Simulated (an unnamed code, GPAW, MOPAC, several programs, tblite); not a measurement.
**GeOS (Janus 1T monolayer) from semi-empirical methods to plane-wave DFT**

A free-standing Janus 1T monolayer of GeOS, relaxed with r2SCAN in the unnamed code, was computed with several methods. The sheet's in-plane cell has a = 3.158 Å, b = 3.158 Å (γ = 120.0°), and its outermost atoms lie 2.32 Å apart along the normal. Around Ge lie 3 O at 2.04 Å and 3 S at 2.31 Å; around O lie 3 Ge at 2.04 Å; around S lie 3 Ge at 2.31 Å. The structure was generated, not taken from experiment, and needn't be the ground state; spin polarisation is off.

```
CELL_PARAMETERS angstrom
3.15814 0.00000 0.00000
-1.57907 2.73503 0.00000
0.00000 0.00000 28.65269
ATOMIC_POSITIONS crystal
Ge 0.00000 0.00000 0.32002
O 0.33333 0.66667 0.35167
S 0.66667 0.33333 0.27063
```
Two periodic directions, a and b.

Gaps and times are for a single point on this cell. Times are rough, from shared hosts (Arm Neoverse V1), and each method has its own mesh and cell size. PM6 (MOPAC), PM7 (MOPAC), GFN1-xTB (tblite), GFN2-xTB (tblite) treat a cluster of cells at its zone centre, which samples few k points: where these miss a band edge, the gap comes out too large for that reason alone. Gaps from k meshes are read at a limited set of points (mesh, symmetry points, PBE's band edges), so each method's own least gap may be somewhat smaller. xTB and the PM methods were fitted mostly to molecules, and can miss a solid's gap by electronvolts. Minimal bases can be far off for gaps. GLLB-SC's gap includes the derivative discontinuity. d marks a direct gap, i an indirect one (no mark: not told apart), a dash a value that wasn't computed or didn't pass its checks.

```json
{"method": "PM6 (MOPAC)", "kind": "semi-empirical", "gap (eV)": "5.93", "atoms computed": "48"}
{"method": "GFN1-xTB (tblite)", "kind": "tight binding", "gap (eV)": "1.69", "atoms computed": "48"}
{"method": "GFN2-xTB (tblite)", "kind": "tight binding", "gap (eV)": "1.55", "atoms computed": "48"}
{"method": "light PBE (260 eV and a coarse mesh)", "kind": "light plane-wave", "gap (eV)": "0.61 d", "atoms computed": "3", "processor time": "3.4 s"}
{"method": "PBE/single zeta (GPAW)", "kind": "small basis", "gap (eV)": "0.88 d", "atoms computed": "3"}
{"method": "PM7 (MOPAC)", "kind": "semi-empirical", "gap (eV)": "4.66", "atoms computed": "48"}
{"method": "PBE", "kind": "semilocal", "gap (eV)": "0.68 d", "atoms computed": "3", "processor time": "14 s"}
{"method": "GLLB-SC (GPAW)", "kind": "model potential", "gap (eV)": "1.51", "atoms computed": "3"}
{"method": "r2SCAN", "kind": "semilocal", "gap (eV)": "1.05 d", "atoms computed": "3", "processor time": "29 s"}
```

Against r2SCAN (1.05 eV) and with closed or daggered gaps left aside, the nearest gap at the points sampled is that of PBE/single zeta (GPAW) (-0.17 eV) and the farthest that of PM6 (MOPAC) (+4.88 eV). r2SCAN is only a yardstick of convenience: semilocal gaps usually lie below measured ones, which GLLB-SC and hybrids aim to mend.

Spin-orbit coupling is left out.
